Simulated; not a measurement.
# CrSn2 (element-swapped structure): how the settings move a single-point run

How sensitive is a single-point run of CrSn2 (element-swapped structure) to its settings? A reference run comes first, then four runs with altered input.

Computed with an electronic-structure code (reference: DFT PBEsol, plane waves, PAW, scalar-relativistic, no spin polarisation, unless a step's input says otherwise).

### 1 Starting point

It takes space group Pnnm (No. 58, orthorhombic). Conventional cell: a = 5.788 Å, b = 6.601 Å, c = 3.142 Å, α = 90.00°, β = 90.00°, γ = 90.00°. Cr (site symmetry 2/m) is surrounded by 6 Sn at 2.60 to 2.61 Å. Sn (site symmetry m) is surrounded by 3 Cr at 2.60 to 2.61 Å and 1 Sn at 2.72 Å.

Coordinates:

```cif
data_structure
_symmetry_space_group_name_H-M 'P 1'
_symmetry_Int_Tables_number 1
_cell_length_a 5.7884
_cell_length_b 6.6011
_cell_length_c 3.1417
_cell_angle_alpha 90.000
_cell_angle_beta 90.000
_cell_angle_gamma 90.000
_cell_volume 120.04
loop_
_atom_site_label
_atom_site_type_symbol
_atom_site_fract_x
_atom_site_fract_y
_atom_site_fract_z
_atom_site_occupancy
Cr1 Cr 0.00000 0.00000 0.00000 1
Cr2 Cr 0.50000 0.50000 0.50000 1
Sn1 Sn 0.17640 0.36380 0.00000 1
Sn2 Sn 0.82360 0.63620 0.00000 1
Sn3 Sn 0.67640 0.13620 0.50000 1
Sn4 Sn 0.32360 0.86380 0.50000 1
```

### 2 Reference

Input file input.yaml:

```yaml
crystal:
  lattice:
    - [5.788395, 0.0, 0.0]
    - [0.0, 6.601123, 0.0]
    - [0.0, 0.0, 3.141723]
  atoms:
    - { symbol: Cr, position: [0.0, 0.0, 0.0] }
    - { symbol: Cr, position: [0.5, 0.5, 0.5] }
    - { symbol: Sn, position: [0.1764, 0.3638, 0.0] }
    - { symbol: Sn, position: [0.8236, 0.6362, 0.0] }
    - { symbol: Sn, position: [0.6764, 0.1362, 0.5] }
    - { symbol: Sn, position: [0.3236, 0.8638, 0.5] }
  symmetry: { tolerance: 0.0003 }
kpoints:
  mp_grid: { grid: [3, 3, 6], shift: [0, 0, 0] }
magnetization:
  spin_polarized: false
scf:
  occupations: { method: fermi_dirac }
hamiltonian:
  pseudopotentials: { kind: paw }
  xc: pbesol
basis:
  ecutwfc: 420
output:
  forces: true
  stress: true
  eigenvalues: true
```

The run is started by

```bash
> dft run input.yaml --threads 1 --pin off --max-ram 2560MiB --backend cpu --events-out ev --progress --plain --runs-dir out
```

Log (excerpt; [...] marks lines left out):

```text
Warning: RAYON_NUM_THREADS=1 ignored (pool sized by the plan → 1); use --threads N
[...]
Pseudopotentials: kind: paw
Pseudopotential: Cr, paw, valence charge 14, recommended cutoff 420 eV (normal), Cr.paw
Pseudopotential: Sn, paw, valence charge 14, recommended cutoff 420 eV (normal), Sn.paw
Functional definition: PBEsol
[...]
Crystal: 6 atoms, lattice volume = 120.045 Å³
Basis set: ecut = 420 eV, 2351 PW (Γ), exchange–correlation on 80×90×48 points (8 copies of the dense FFT grid, shifted against one another)
Bands: 51, of which v1, the nominal top of the filled ones, is band 42 counted from 1 (41 counted from 0)
Symmetry: 8 space group operations
Space group: Pnnm (ITA 58), of the structure as read, at distance tolerance 1.5e-3 Å
k-points: 16 of 54
[...]
SCF iter   1: F=—  HF=-30493.528419 eV  |F-HF|=—  |Δ(HF+E_count)|=         —  Δρ=1.75e-2  dr2=4.17e-1  ethr=1.77e-3  ⟨swp⟩=7.5  Hψ=3264  notcnv=0
[...]
SCF iter   8: F=-30493.490233 eV  HF=-30493.490233 eV  |F-HF|=1.14e-8  |Δ(HF+E_count)|=   9.51e-8  Δρ=5.63e-6  dr2=3.84e-8  ethr=1.19e-10  ⟨swp⟩=5.1  Hψ=3184  notcnv=0
[...]
SCF converged after 8 iterations
Free energy (F): -30493.490233 eV
[...]
E sigma→0 (E₀):  -30493.309148 eV
Entropy (-TS):   -0.362171 eV (-60.362 meV/atom)
Fermi energy:    13.162774 eV
[...]
--- Forces (eV/Å), atoms counted from 1 ---
  atom   1  Cr     0.00000000    -0.00000000     0.00000000
  atom   2  Cr     0.00000000     0.00000000     0.00000000
  atom   3  Sn     0.94538248    -0.87122980     0.00000000
  atom   4  Sn    -0.94538248     0.87122980     0.00000000
  atom   5  Sn     0.94538248     0.87122980     0.00000000
  atom   6  Sn    -0.94538248    -0.87122980     0.00000000
[...]
--- Stress (GPa, compression-positive) ---
       14.429302       0.000000       0.000000
        0.000000      10.598087       0.000000
        0.000000       0.000000      -2.492889
  P = ⅓ Tr σ = 7.5115 GPa (75.115 kbar)
--- Band table (eV; the first three rows and the last of 16) ---
[...]
```

It took 5.8 s on 1 thread of Arm Neoverse V2, shared host; peak memory 0.4 GiB.

### 3 A run with other settings

input.yaml: that of step 2 with these lines changed.

```diff
@@ -14,3 +14,3 @@
 kpoints:
-  mp_grid: { grid: [3, 3, 6], shift: [0, 0, 0] }
+  mp_grid: { grid: [2, 2, 4], shift: [0, 0, 0] }
 magnetization:
@@ -19,2 +19,4 @@
   occupations: { method: fermi_dirac }
+  initial_density: { chi_scale: 0.1 }
+  convergence: { dr2_threshold: 0.0001 }
 hamiltonian:
@@ -28 +30,5 @@
   eigenvalues: true
+  write_density: true
+  write_potential: true
+  elf: true
+  volumetric_format: npy
```

The run is started by

```bash
> dft run input.yaml --threads 1 --pin off --max-ram 2560MiB --backend cpu --events-out ev --progress --plain --runs-dir out
```

Log (excerpt; [...] marks lines left out):

```text
Warning: scf.convergence.dr2_threshold = 1e-4 eV is looser than this run's default, which is 1e-7 eV or tighter. The error in the forces grows as the threshold's square root, so leave the key out unless less accurate forces are enough
Warning: output.stress: scf.convergence.dr2_threshold = 1e-4 eV is looser than the 6e-10 eV advised for a printed stress (1e-10 eV for each atom of the cell: 6). What an SCF threshold leaves in a stress goes as its square root, and in the free energy as the threshold itself, and one [...]
Warning: RAYON_NUM_THREADS=1 ignored (pool sized by the plan → 1); use --threads N
[...]
[... 4 set-up lines as earlier in the session ...]
[...]
Crystal: 6 atoms, lattice volume = 120.045 Å³
Basis set: ecut = 420 eV, 2351 PW (Γ), exchange–correlation on 80×90×48 points (8 copies of the dense FFT grid, shifted against one another)
Bands: 51, of which v1, the nominal top of the filled ones, is band 42 counted from 1 (41 counted from 0)
[... 2 set-up lines as earlier in the session ...]
k-points: 12 of 16
[...]
SCF iter   1: F=—  HF=-30494.817820 eV  |F-HF|=—  |Δ(HF+E_count)|=         —  Δρ=6.80e-2  dr2=5.12e0  ethr=3.10e-3  ⟨swp⟩=7.1  Hψ=2395  notcnv=0  defer=1
[...]
SCF iter   7: F=-30493.425772 eV  HF=-30493.425803 eV  |F-HF|=3.18e-5  |Δ(HF+E_count)|=   5.80e-6  Δρ=1.69e-4  dr2=4.17e-5  ethr=1.19e-7  ⟨swp⟩=12.8  Hψ=4973  notcnv=0
[...]
SCF converged after 7 iterations
Free energy (F): -30493.425772 eV
[...]
E sigma→0 (E₀):  -30493.252942 eV
Entropy (-TS):   -0.345659 eV (-57.610 meV/atom)
Fermi energy:    13.172865 eV
[...]
--- Forces (eV/Å), atoms counted from 1 ---
  atom   1  Cr     0.00000000    -0.00000000     0.00000000
  atom   2  Cr     0.00000000     0.00000000     0.00000000
  atom   3  Sn     0.76662238    -0.89296208     0.00000000
  atom   4  Sn    -0.76662238     0.89296208     0.00000000
  atom   5  Sn     0.76662238     0.89296208     0.00000000
  atom   6  Sn    -0.76662238    -0.89296208     0.00000000
[...]
--- Stress (GPa, compression-positive) ---
       11.613643       0.000000       0.000000
        0.000000      10.889392       0.000000
        0.000000       0.000000      -0.545008
  P = ⅓ Tr σ = 7.3193 GPa (73.193 kbar)
--- Band table (eV; the first three rows and the last of 12) ---
[...]
```

It took 6.6 s on 1 thread of Arm Neoverse V2, shared host; peak memory 0.38 GiB.

### 4 A look at that input

This run ends as converged, with warnings (force scf threshold loose, published levels not confirmed, stress scf threshold loose). Its log warns: «scf.convergence.dr2_threshold = 1e-4 eV is looser than this run's default, which is 1e-7 eV or tighter. The error in the forces grows as the threshold's square root ...»

The suspect setting: scf.convergence.dr2_threshold is 0.0001. With so loose a criterion, "converged" says little: forces and stress carry the leftover error to first order.

To undo it: delete scf.convergence.dr2_threshold (the default then holds).

Changing the k-point mesh, start and convergence setting moves the energy by +10.7 meV/atom, and the largest force goes from 1.29 to 1.18 eV/Å. The energy is not variational in the mesh, so the sign tells nothing. Of the settings changed, the mesh is the one that moves energies this far.

### 5 Variant: occupations.method cold, occupations.width 0.05

input.yaml: that of step 2 with these lines changed.

```diff
@@ -18,3 +18,3 @@
 scf:
-  occupations: { method: fermi_dirac }
+  occupations: { method: cold, width: 0.05 }
 hamiltonian:
@@ -28 +28,5 @@
   eigenvalues: true
+  write_density: true
+  write_potential: true
+  elf: true
+  volumetric_format: npy
```

The run is started by

```bash
> dft run input.yaml --threads 1 --pin off --max-ram 2560MiB --backend cpu --events-out ev --progress --plain --runs-dir out
```

Log (excerpt; [...] marks lines left out):

```text
Warning: RAYON_NUM_THREADS=1 ignored (pool sized by the plan → 1); use --threads N
[...]
[... 4 set-up lines as earlier in the session ...]
[...]
Crystal: 6 atoms, lattice volume = 120.045 Å³
Basis set: ecut = 420 eV, 2351 PW (Γ), exchange–correlation on 80×90×48 points (8 copies of the dense FFT grid, shifted against one another)
Bands: 51, of which v1, the nominal top of the filled ones, is band 42 counted from 1 (41 counted from 0)
[... 2 set-up lines as earlier in the session ...]
k-points: 16 of 54
[...]
SCF iter   1: F=—  HF=-30493.317238 eV  |F-HF|=—  |Δ(HF+E_count)|=         —  Δρ=1.97e-2  dr2=4.45e-1  ethr=1.77e-3  ⟨swp⟩=7.1  Hψ=3244  notcnv=0  defer=3
[...]
SCF converged after 9 iterations
Stability not checked: this state was not tested for a lower state beside it, because cold or Methfessel-Paxton smearing, or corrected tetrahedra, fill the levels in a way that the test cannot read (fill_not_monotonic; see scf.lower_state_search)
Free energy (F): -30493.272113 eV
[...]
E sigma→0 (E₀):  -30493.269928 eV
Entropy (-TS):   -0.006556 eV (-1.093 meV/atom)
Fermi energy:    13.157042 eV
[...]
--- Forces (eV/Å), atoms counted from 1 ---
  atom   1  Cr     0.00000000     0.00000000     0.00000000
  atom   2  Cr     0.00000000     0.00000000     0.00000000
  atom   3  Sn     0.93719347    -0.91574044     0.00000000
  atom   4  Sn    -0.93719347     0.91574044     0.00000000
  atom   5  Sn     0.93719347     0.91574044     0.00000000
  atom   6  Sn    -0.93719347    -0.91574044     0.00000000
[...]
--- Stress (GPa, compression-positive) ---
       14.682802       0.000000       0.000000
        0.000000      10.545210       0.000000
        0.000000       0.000000      -3.739486
  P = ⅓ Tr σ = 7.1628 GPa (71.628 kbar)
--- Band table (eV; the first three rows and the last of 16) ---
[...]
```

It took 8.7 s on 1 thread of Arm Neoverse V2, shared host; peak memory 0.41 GiB.

Changing the smearing moves the energy by +6.5 meV/atom (σ→0 values), and the pressure goes from 7.5 to 7.2 GPa and the largest force goes from 1.29 to 1.31 eV/Å.

### 6 Variant: mp_grid.grid [2, 2, 3]

input.yaml: that of step 2 with these lines changed.

```diff
@@ -14,3 +14,3 @@
 kpoints:
-  mp_grid: { grid: [3, 3, 6], shift: [0, 0, 0] }
+  mp_grid: { grid: [2, 2, 3], shift: [0, 0, 0] }
 magnetization:
```

The run is started by

```bash
> dft run input.yaml --threads 1 --pin off --max-ram 2560MiB --backend cpu --events-out ev --progress --plain --runs-dir out
```

Log (excerpt; [...] marks lines left out):

```text
Warning: RAYON_NUM_THREADS=1 ignored (pool sized by the plan → 1); use --threads N
[...]
[... 4 set-up lines as earlier in the session ...]
[...]
Crystal: 6 atoms, lattice volume = 120.045 Å³
Basis set: ecut = 420 eV, 2351 PW (Γ), exchange–correlation on 80×90×48 points (8 copies of the dense FFT grid, shifted against one another)
Bands: 51, of which v1, the nominal top of the filled ones, is band 42 counted from 1 (41 counted from 0)
[... 2 set-up lines as earlier in the session ...]
k-points: 8 of 12
[...]
SCF iter   1: F=—  HF=-30493.439399 eV  |F-HF|=—  |Δ(HF+E_count)|=         —  Δρ=2.48e-2  dr2=9.03e-1  ethr=1.77e-3  ⟨swp⟩=6.9  Hψ=1598  notcnv=0  defer=1
[...]
SCF iter   8: F=-30493.368790 eV  HF=-30493.368790 eV  |F-HF|=2.66e-8  |Δ(HF+E_count)|=   2.26e-8  Δρ=7.64e-6  dr2=6.14e-8  ethr=1.19e-10  ⟨swp⟩=5.0  Hψ=1667  notcnv=0
[...]
SCF converged after 8 iterations
Free energy (F): -30493.368790 eV
[...]
E sigma→0 (E₀):  -30493.170159 eV
Entropy (-TS):   -0.397262 eV (-66.210 meV/atom)
Fermi energy:    13.107088 eV
[...]
--- Forces (eV/Å), atoms counted from 1 ---
  atom   1  Cr     0.00000000     0.00000000     0.00000000
  atom   2  Cr     0.00000000     0.00000000     0.00000000
  atom   3  Sn     0.72643215    -0.90546839     0.00000000
  atom   4  Sn    -0.72643215     0.90546839     0.00000000
  atom   5  Sn     0.72643215     0.90546839     0.00000000
  atom   6  Sn    -0.72643215    -0.90546839     0.00000000
[...]
--- Stress (GPa, compression-positive) ---
       10.192010       0.000000       0.000000
        0.000000       9.942610       0.000000
        0.000000       0.000000       3.783970
  P = ⅓ Tr σ = 7.9729 GPa (79.729 kbar)
--- Band table (eV; the first three rows and the last of 8) ---
[...]
```

Run time: 3.3 s. Hardware: 1 thread of Arm Neoverse V2, shared host; peak memory 0.37 GiB.

Changing the k-point mesh moves the energy by +20.2 meV/atom, and the pressure goes from 7.5 to 8.0 GPa and the largest force goes from 1.29 to 1.16 eV/Å. The energy is not variational in the mesh, so the sign tells nothing. Cost: 3.3 s against 5.8 s. The variant is not converged in its settings.

### 7 Changing settings: mixing.algorithm msr1, mixing.beta 0.3, xc r2scan, dispersion d3bj

input.yaml: that of step 2 with these lines changed.

```diff
@@ -19,5 +19,7 @@
   occupations: { method: fermi_dirac }
+  mixing: { algorithm: msr1, beta: 0.3 }
 hamiltonian:
   pseudopotentials: { kind: paw }
-  xc: pbesol
+  xc: r2scan
+  dispersion: d3bj
 basis:
```

The run is started by

```bash
> dft run input.yaml --threads 1 --pin off --max-ram 2560MiB --backend cpu --events-out ev --progress --plain --runs-dir out
```

Log (excerpt; [...] marks lines left out):

```text
Warning: basis.ecutwfc = 420 eV is below the records' recommended 500 eV, and the density's cutoff is lower with it unless basis.ecutrho_ratio is high enough to keep the records' density cutoff: compare with a run at a higher cutoff
Warning: the engine holds no damping parameters fitted to this dispersion correction and functional, so the run takes those fitted to r2scan beside the three-body term, which d3bj leaves out (hamiltonian.dispersion, under Limitations)
Warning: RAYON_NUM_THREADS=1 ignored (pool sized by the plan → 1); use --threads N
[...]
[... 1 set-up line as earlier in the session ...]
Pseudopotential: Cr, paw, valence charge 14, recommended cutoff 500 eV (meta_gga), Cr.paw
Pseudopotential: Sn, paw, valence charge 14, recommended cutoff 500 eV (meta_gga), Sn.paw
Functional definition: r2SCAN
[...]
Crystal: 6 atoms, lattice volume = 120.045 Å³
Basis set: ecut = 420 eV, 2351 PW (Γ), exchange–correlation on 160×180×96 points (64 copies of the dense FFT grid, shifted against one another)
Bands: 51, of which v1, the nominal top of the filled ones, is band 42 counted from 1 (41 counted from 0)
[... 2 set-up lines as earlier in the session ...]
k-points: 16 of 54
[...]
SCF iter   1: F=—  HF=-30915.802105 eV  |F-HF|=—  |Δ(HF+E_count)|=         —  Δρ=2.27e-2  dr2=7.55e-1  dr2_τ=4.47e-2  ethr=1.77e-3  ⟨swp⟩=7.2  Hψ=3233  notcnv=0
[...]
SCF iter  10: F=-30915.823874 eV  HF=-30915.823874 eV  |F-HF|=7.10e-8  |Δ(HF+E_count)|=   2.54e-8  Δρ=7.96e-6  dr2=8.10e-8  dr2_τ=2.03e-9  ethr=1.19e-10  ⟨swp⟩=5.5  Hψ=2592  notcnv=0
[...]
SCF converged after 10 iterations
Free energy (F): -30915.823874 eV
[...]
E sigma→0 (E₀):  -30915.658481 eV
Entropy (-TS):   -0.330786 eV (-55.131 meV/atom)
Fermi energy:    13.274614 eV
[...]
--- Forces (eV/Å), atoms counted from 1 ---
  atom   1  Cr     0.00000000     0.00000000     0.00000000
  atom   2  Cr     0.00000000     0.00000000     0.00000000
  atom   3  Sn     0.95723650    -0.85640805     0.00000000
  atom   4  Sn    -0.95723650     0.85640805     0.00000000
  atom   5  Sn     0.95723650     0.85640805     0.00000000
  atom   6  Sn    -0.95723650    -0.85640805     0.00000000
[...]
--- Stress (GPa, compression-positive) ---
       16.267228       0.000000       0.000000
        0.000000      12.611955       0.000000
        0.000000       0.000000      -2.491683
  P = ⅓ Tr σ = 8.7958 GPa (87.958 kbar)
--- Band table (eV; the first three rows and the last of 16) ---
[...]
```

Wall time 13 s (1 thread of Arm Neoverse V2, shared host); peak memory 0.58 GiB.

After a change of functional the difference of the totals has no physical meaning; the pressure goes from 7.5 to 8.8 GPa. The dispersion term changed too. The cutoff is under what these potentials recommend, as the log warns, so basis error is mixed in. Cost: 10 SCF cycles against 8, 13 s against 5.8 s.

### 8 All runs together

| run | ending | energy change | pressure (GPa) | gap (eV) | force (eV/Å) | cycles | time |
| --- | --- | --- | --- | --- | --- | --- | --- |
| reference | converged | 0 | 7.5 | 0.00 | 1.29 | 8 | 5.8 s |
| 1: mp_grid.grid [2, 2, 4], chi_scale 0.1, dr2_threshold 0.0001 | converged | +10.7 meV/atom | 7.3 | 0.00 | 1.18 | 7 | 6.6 s |
| 2: occupations.method cold, occupations.width 0.05 | converged | +6.5 meV/atom (σ→0) | 7.2 | 0.00 | 1.31 | 9 | 8.7 s |
| 3: mp_grid.grid [2, 2, 3] | converged | +20.2 meV/atom | 8.0 | 0.00 | 1.16 | 8 | 3.3 s |
| 4: mixing.algorithm msr1, mixing.beta 0.3, xc r2scan, dispersion d3bj | converged | not comparable | 8.8 | 0.00 | 1.28 | 10 | 13 s |

Times don't compare one to one where runs were asked for different outputs or read a saved state (see the inputs); cycles may leave out searches for a lower state.

Residual by cycle in the longest SCF loop of each run; runs are numbered as in the table. The quantity is the density residual dr2, in eV.

| cycle | reference | run 1 | run 2 | run 3 | run 4 |
| --- | --- | --- | --- | --- | --- |
| 1 | 0.417 | 5.12 | 0.445 | 0.903 | 0.755 |
| 2 | 0.0796 | 1.41 | 0.0904 | 0.179 | 0.217 |
| 3 | 0.00283 | 0.117 | 0.00231 | 0.00992 | 0.0165 |
| 4 | 2.9e-4 | 0.00904 | 3.5e-4 | 7.4e-4 | 0.00487 |
| 5 | 2.3e-5 | 0.00204 | 6.9e-5 | 4.7e-5 | 4.1e-4 |
| 6 | 3.2e-6 | 1.4e-4 | 1.3e-5 | 6.0e-6 | 2.6e-5 |
| 7 | 7.5e-7 | 4.2e-5 | 1.4e-6 | 1.1e-6 | 3.8e-6 |
| 8 | 3.8e-8 | - | 4.4e-7 | 6.1e-8 | 4.1e-6 |
| 9 | - | - | 2.9e-8 | - | 1.3e-7 |
| 10 | - | - | - | - | 8.1e-8 |

Run 4 ran under the cutoff that the potentials recommend, as the log warns, so basis error is mixed into its values. The reference leaves spin out although Cr can carry a moment, so its state need not be the lowest.

The reference is no final answer either: its mesh is coarse for a cell with so small a gap or none; the structure is made up and not relaxed.
